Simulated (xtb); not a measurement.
# GFN1-xTB run of C3H7BrGa− (SMILES C/C=[CH]/[GaH2-][Br])

What is the vertical singlet–triplet gap of C3H7BrGa− at GFN1-xTB? 

Program for the calculation: xtb 6.7.1.

3 further runs of the same task are left out: 3 set aside as unsound or not needed.

## (1) The structure to begin with

C3H7BrGa−: 12 atoms, total charge -1, spin state singlet. As SMILES, `C/C=[CH]/[GaH2-][Br]`. Geometry: a GFN2-xTB relaxation, a rough one for these elements and not checked as a minimum. This is one conformer, not always the lowest.

Bond lengths: C1–C2 1.509 Å, C2–C3 1.331 Å, C3–Ga4 2.014 Å, Ga4–Br5 2.304 Å, C1–H6 1.092 Å, C1–H7 1.090 Å, C1–H8 1.092 Å, C2–H9 1.087 Å, C3–H10 1.100 Å, Ga4–H11 1.565 Å, Ga4–H12 1.565 Å. Some angles: C1–C2–C3 124.9°, C2–C3–Ga4 122.3°, C3–Ga4–Br5 107.3°, C1–C2–H9 115.3°, C3–C2–H9 119.8°, C2–C1–H6 110.6°, C2–C1–H7 111.4°, C2–C1–H8 110.6°, C2–C3–H10 115.2°, Ga4–C3–H10 122.5°.

## (2) Energy and gradient at GFN1-xTB

coord reads:

```
$coord angs
     0.2555900     0.4650000     2.1358300  C
     0.3532700    -0.1391800     0.7570400  C
    -0.3331000     0.2740200    -0.3057800  C
    -0.1394000    -0.5907500    -2.1140400  Ga
    -1.5524300     0.5181100    -3.5575500  Br
    -0.7682000     0.4050700     2.5104400  H
     0.9091500    -0.0479400     2.8410500  H
     0.5355100     1.5201800     2.1139000  H
     1.0461800    -0.9713300     0.6625500  H
    -1.0126300     1.1194500    -0.1244100  H
    -0.5795900    -2.0910900    -2.1716800  H
     1.2856400    -0.4615400    -2.7473600  H
$end
```

Command:

```
$ xtb coord -c -1 -u 0 --grad --gfn 1 | tee out.txt
```

Standard output:

```text
* xtb version 6.7.1
[...]
          :  # basis functions                  46          :
[...]
          :  # electrons                        30          :
[...]
          :  Hamiltonian                  GFN1-xTB          :
[...]
          :  net charge                         -1          :
          :  unpaired electrons                  0          :
[...]
   *** convergence criteria satisfied after 14 iterations ***
[...]
         ::                     SUMMARY                     ::
         :::::::::::::::::::::::::::::::::::::::::::::::::::::
         :: total energy             -15.596555247460 Eh    ::
         :: gradient norm              0.046994864358 Eh/a0 ::
         :: HOMO-LUMO gap              4.573830364182 eV    ::
         ::.................................................::
         :: SCC energy               -15.765485335921 Eh    ::
         :: -> electrostatic           0.070302185744 Eh    ::
         :: repulsion energy           0.173150967789 Eh    ::
         :: dispersion energy         -0.004220879327 Eh    ::
         :: halogen bond corr.         0.000000000000 Eh    ::
         :: add. restraining           0.000000000000 Eh    ::
         :: total charge              -1.000000000000 e     ::
         :::::::::::::::::::::::::::::::::::::::::::::::::::::
[...]
        15        2.0000           -0.2566402              -6.9835 (HOMO)
        16                         -0.0885551              -2.4097 (LUMO)
[...]
     #   Z sym  total        # sym  WBO       # sym  WBO       # sym  WBO
 ---------------------------------------------------------------------------
     1   6 C    3.990 --     2 C    1.008     7 H    0.990     6 H    0.979
                             8 H    0.979
     2   6 C    3.988 --     3 C    1.895     1 C    1.008     9 H    0.957
     3   6 C    3.928 --     2 C    1.895    10 H    0.948     4 Ga   0.913
     4  31 Ga   4.197 --     5 Br   1.346     3 C    0.913    12 H    0.889
                            11 H    0.889
     5  35 Br   1.439 --     4 Ga   1.346
     6   1 H    1.014 --     1 C    0.979
     7   1 H    1.012 --     1 C    0.990
     8   1 H    1.014 --     1 C    0.979
     9   1 H    1.006 --     2 C    0.957
    10   1 H    1.005 --     3 C    0.948
    11   1 H    0.994 --     4 Ga   0.889
[...]
          | TOTAL ENERGY              -15.596555247460 Eh   |
          | GRADIENT NORM               0.046994864358 Eh/α |
          | HOMO-LUMO GAP               4.573830364182 eV   |
           -------------------------------------------------
[...]
```

Standard error:

```text
normal termination of xtb
```

Wall time 0.096 s (1 thread of Intel Xeon Platinum 8259CL at 2.50GHz (Skylake/Cascade Lake), shared host).

## (3) The triplet, same level

in.coord reads:

```
$coord angs
     0.2555900     0.4650000     2.1358300  C
     0.3532700    -0.1391800     0.7570400  C
    -0.3331000     0.2740200    -0.3057800  C
    -0.1394000    -0.5907500    -2.1140400  Ga
    -1.5524300     0.5181100    -3.5575500  Br
    -0.7682000     0.4050700     2.5104400  H
     0.9091500    -0.0479400     2.8410500  H
     0.5355100     1.5201800     2.1139000  H
     1.0461800    -0.9713300     0.6625500  H
    -1.0126300     1.1194500    -0.1244100  H
    -0.5795900    -2.0910900    -2.1716800  H
     1.2856400    -0.4615400    -2.7473600  H
$end
```

Command:

```
$ xtb in.coord -c -1 --uhf 2 --gfn 1 --grad > run.log
```

Standard output:

```text
* xtb version 6.7.1
[...]
          :  # basis functions                  46          :
[...]
          :  # electrons                        30          :
[...]
          :  Hamiltonian                  GFN1-xTB          :
[...]
          :  net charge                         -1          :
          :  unpaired electrons                  2          :
[...]
   *** convergence criteria satisfied after 23 iterations ***
[...]
         ::                     SUMMARY                     ::
         :::::::::::::::::::::::::::::::::::::::::::::::::::::
         :: total energy             -15.419285611800 Eh    ::
         :: gradient norm              0.224405474409 Eh/a0 ::
         :: HOMO-LUMO gap              1.834903988457 eV    ::
         ::.................................................::
         :: SCC energy               -15.588215700262 Eh    ::
         :: -> electrostatic           0.067083769646 Eh    ::
         :: repulsion energy           0.173150967789 Eh    ::
         :: dispersion energy         -0.004220879327 Eh    ::
         :: halogen bond corr.         0.000000000000 Eh    ::
         :: add. restraining           0.000000000000 Eh    ::
         :: total charge              -1.000000000000 e     ::
         :::::::::::::::::::::::::::::::::::::::::::::::::::::
[...]
        16        1.0000           -0.0716793              -1.9505 (HOMO)
        17                         -0.0042479              -0.1156 (LUMO)
[...]
     #   Z sym  total        # sym  WBO       # sym  WBO       # sym  WBO
 ---------------------------------------------------------------------------
     1   6 C    3.947 --     2 C    0.998     7 H    0.989     6 H    0.965
                             8 H    0.964
     2   6 C    3.273 --     3 C    1.171     1 C    0.998     9 H    0.931
     3   6 C    3.225 --     2 C    1.171     4 Ga   0.991    10 H    0.911
     4  31 Ga   4.171 --     5 Br   1.315     3 C    0.991    11 H    0.837
                            12 H    0.837
     5  35 Br   1.433 --     4 Ga   1.315
     6   1 H    1.004 --     1 C    0.965
     7   1 H    1.011 --     1 C    0.989
     8   1 H    1.004 --     1 C    0.964
     9   1 H    0.987 --     2 C    0.931
    10   1 H    0.976 --     3 C    0.911
    11   1 H    0.938 --     4 Ga   0.837
[...]
          | TOTAL ENERGY              -15.419285611800 Eh   |
          | GRADIENT NORM               0.224405474409 Eh/α |
          | HOMO-LUMO GAP               1.834903988457 eV   |
           -------------------------------------------------
[...]
```

Standard error:

```text
normal termination of xtb
```

Wall time 0.063 s (1 thread of Intel Xeon Platinum 8259CL at 2.50GHz (Skylake/Cascade Lake), shared host).

## (4) Results

At GFN1-xTB:

```
                                        quantity          value
                           singlet: total energy   -15.59656 Eh
                            singlet: HOMO energy       -6.98 eV
                            singlet: LUMO energy       -2.41 eV
                          singlet: HOMO–LUMO gap        4.57 eV
                      singlet: dispersion energy  -11.08 kJ/mol
               singlet: largest force on an atom     1.931 eV/Å
                           triplet: total energy   -15.41929 Eh
            triplet: HOMO energy (partly filled)       -1.95 eV
                            triplet: LUMO energy       -0.12 eV
                      triplet: dispersion energy  -11.08 kJ/mol
               triplet: largest force on an atom     8.292 eV/Å
vertical energy of the triplet above the singlet       4.824 eV
```

What this shows: The method runs without spin polarisation, so open shells lack the exchange term that lowers high spin: such gaps come out too high and can have the wrong sign. The largest force (singlet) is 1.93 eV/Å: the shape isn't a stationary point for this species at this level. At this shape the triplet lies 4.82 eV (465 kJ/mol) above the singlet. For an anion a state so high probably lies above electron detachment. Mulliken charges (triplet) run from -0.65 on Ga4 to +0.02 on H9.
